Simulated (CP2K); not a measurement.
# CH2NOSb (SMILES [OH][Sb]1[CH]=[N]1) at PM3

Aim: the energy difference between two shapes of CH2NOSb at PM3, from 2 runs. 

The calculation is run with CP2K 2026.2.

1 further run of the same task is left out (set aside as unsound or not needed).

### 1 The system as given

CH2NOSb: 6 atoms, total charge 0, spin state singlet. SMILES: `[OH][Sb]1[CH]=[N]1`. The shape comes from GFN2-xTB, which is rough for such elements, and wasn't checked as a minimum. This is one conformer, not always the lowest.

Bond lengths: O1–Sb2 1.984 Å, Sb2–C3 2.155 Å, Sb2–N4 2.195 Å, C3–N4 1.223 Å, O1–H5 0.957 Å, C3–H6 1.073 Å. Angles: O1–Sb2–C3 94.0°, O1–Sb2–N4 94.2°, C3–Sb2–N4 32.6°, Sb2–C3–N4 75.5°, Sb2–N4–C3 71.9°, Sb2–O1–H5 114.5°, Sb2–C3–H6 148.9°, N4–C3–H6 135.5°.

### 2 The energy at PM3

File molecule.inp:

```
&GLOBAL
   PROJECT_NAME molecule
   RUN_TYPE ENERGY
   PRINT_LEVEL MEDIUM
&END GLOBAL

&FORCE_EVAL
   METHOD Quickstep
   &DFT
      # Quickstep
      &QS
         METHOD PM3
         EPS_DEFAULT 1.0E-10
         &SE
            &COULOMB
               CUTOFF [angstrom] 50
               RC_RANGE [angstrom] 0
            &END COULOMB
            &EXCHANGE
               CUTOFF [angstrom] 50
               RC_RANGE [angstrom] 0
            &END EXCHANGE
         &END SE
      &END QS
      # isolated system
      &POISSON
         PERIODIC NONE
         POISSON_SOLVER ANALYTIC
      &END POISSON
      # SCF settings
      &SCF
         SCF_GUESS ATOMIC
         EPS_SCF 1.0E-06
         MAX_SCF 50
         &OT
            MINIMIZER DIIS
            PRECONDITIONER FULL_ALL
         &END OT
         &OUTER_SCF
            EPS_SCF 1.0E-06
            MAX_SCF 5
         &END OUTER_SCF
      &END SCF
      &PRINT
         &MOMENTS
            PERIODIC F
            REFERENCE COM
            MAX_MOMENT 1
         &END MOMENTS
         &MO_CUBES
            NLUMO 5
            NHOMO -1
            WRITE_CUBE F
         &END MO_CUBES
         &HIRSHFELD OFF
         &END HIRSHFELD
      &END PRINT
   &END DFT
   # structure
   &SUBSYS
      &CELL
         ABC 10.4 10.4 10.9
         PERIODIC NONE
      &END CELL
      &COORD
         SCALED T
         O    0.38934135   0.52786875   0.36511101
         Sb   0.56379038   0.45116394   0.37290826
         C    0.58878173   0.49384567   0.56491284
         N    0.54257692   0.38569760   0.56329266
         H    0.38413365   0.61430240   0.39470550
         H    0.61586635   0.56113317   0.63488899
      &END COORD
   &END SUBSYS
&END FORCE_EVAL
```

Run with:

```bash
$ OMP_NUM_THREADS=1 cp2k.psmp -i molecule.inp > molecule.out 2>&1
```

Standard output:

```text
CP2K| version string:                                       CP2K version 2026.2
[...]
 GLOBAL| Method name                                                        CP2K
[...]
 GLOBAL| Run type                                                         ENERGY
[...]
                             - Atoms:                                          6
[...]
                             - Spherical basis functions:                     18
[...]
 Number of electrons:                                                         22
[...]
     1 OT DIIS     0.15E+00    0.0     0.55624188       -23.3975017246 -2.34E+01
[...]
     7 OT DIIS     0.15E+00    0.0     0.00000044       -27.7311843245 -9.83E-11
  *** SCF run converged in     7 steps ***
  Core-core repulsion energy [eV]:                           1111.53168068406103
  Core Hamiltonian energy [eV]:                             -1186.47870116290937
  Two-electron integral energy [eV]:                        -1359.31376194537916
  Electronic energy [eV]:                                   -1866.13558213559895
  Total energy [eV]:                                         -754.60390145153804
  Atomic reference energy [eV]:                               755.42351098785423
  Heat of formation [kcal/mol]:                                18.90064641319522
[...]
 SE_DIPOLE| Moment [Debye]         -2.90045380      -2.27502575      -0.66453979
 SE_DIPOLE| Derivative [a.u.]       0.00000000       0.00000000       0.00000000
 *** WARNING in qs_scf_post_se.F:140 :: Printing of MO cube files not ***
 *** implemented for Semi-Empirical method.                           ***
 ENERGY| Total FORCE_EVAL ( QS ) energy [hartree]            -27.731184324523952
[...]
```

Wall time 1.3 s (1 thread of Intel Xeon 6975P-C (Granite Rapids), shared host); peak memory 0.19 GiB.

### 3 The distorted shape, same level

File gas.inp:

```
&global
  project gas
  run_type ENERGY
  print_level MEDIUM
&end global

&force_eval
  method QUICKSTEP
  &dft
    &qs
      method PM3
      eps_default 1.0E-10
      &se
        &coulomb
          cutoff [angstrom] 50
          rc_range [angstrom] 0
        &end coulomb
        &exchange
          cutoff [angstrom] 50
          rc_range [angstrom] 0
        &end exchange
      &end se
    &end qs
    &poisson
      periodic NONE
      poisson_solver ANALYTIC
    &end poisson
    &scf
      scf_guess ATOMIC
      eps_scf 1.0E-06
      max_scf 50
      &ot
        minimizer DIIS
        preconditioner FULL_ALL
      &end ot
      &outer_scf
        eps_scf 1.0E-06
        max_scf 5
      &end outer_scf
    &end scf
    &print
      &moments
        periodic F
        reference COM
        max_moment 1
      &end moments
      &mo_cubes
        nlumo 5
        nhomo -1
        write_cube F
      &end mo_cubes
      &hirshfeld OFF
      &end hirshfeld
    &end print
  &end dft
  &subsys
    &cell
      abc 10.5 10.6 11
      periodic NONE
    &end cell
    &coord
      SCALED T
      O    0.39532605   0.54048495   0.36683086
      Sb   0.56793300   0.44175948   0.36442941
      C    0.59112719   0.49519392   0.55833795
      N    0.55262119   0.37856061   0.54382886
      H    0.38217538   0.62143939   0.37467677
      H    0.61782462   0.56466533   0.63557059
    &end coord
  &end subsys
&end force_eval
```

Run with:

```bash
$ OMP_NUM_THREADS=1 cp2k.psmp gas.inp > gas.out
```

Standard output:

```text
CP2K| version string:                                       CP2K version 2026.2
[...]
 GLOBAL| Method name                                                        CP2K
[...]
 GLOBAL| Run type                                                         ENERGY
[...]
                             - Atoms:                                          6
[...]
                             - Spherical basis functions:                     18
[...]
 Number of electrons:                                                         22
[...]
     1 OT DIIS     0.15E+00    0.0     0.54230143       -23.5354256650 -2.35E+01
[...]
     7 OT DIIS     0.15E+00    0.0     0.00000084       -27.7022515908 -2.53E-10
  *** SCF run converged in     7 steps ***
  Core-core repulsion energy [eV]:                           1094.51418634580614
  Core Hamiltonian energy [eV]:                             -1187.94564142305262
  Two-electron integral energy [eV]:                        -1320.77029330206278
  Electronic energy [eV]:                                   -1848.33078807408401
  Total energy [eV]:                                         -753.81660172827799
  Atomic reference energy [eV]:                               755.42351098785423
  Heat of formation [kcal/mol]:                                37.05621077793720
[...]
 SE_DIPOLE| Moment [Debye]         -3.23294293      -2.05628356      -0.08070522
 SE_DIPOLE| Derivative [a.u.]       0.00000000       0.00000000       0.00000000
 *** WARNING in qs_scf_post_se.F:140 :: Printing of MO cube files not ***
 *** implemented for Semi-Empirical method.                           ***
 ENERGY| Total FORCE_EVAL ( QS ) energy [hartree]            -27.702251590804480
[...]
```

Run time: 1.3 s. Hardware: 1 thread of Intel Xeon 6975P-C (Granite Rapids), shared host; peak memory 0.19 GiB.

### 4 Summary of results

Level: PM3.

| quantity | value |
| --- | --- |
| first shape: total energy | -27.73118 Eh |
| first shape: dipole moment | 3.75 D |
| first shape: heat of formation | 18.9 kcal/mol |
| distorted shape: total energy | -27.70225 Eh |
| distorted shape: dipole moment | 3.83 D |
| distorted shape: heat of formation | 37.1 kcal/mol |
| energy change with the atoms displaced | 0.787 eV |

In words: With the atoms displaced the energy rises by 0.79 eV (18.2 kcal/mol). The first shape isn't relaxed at this level, so the change isn't measured from a minimum.
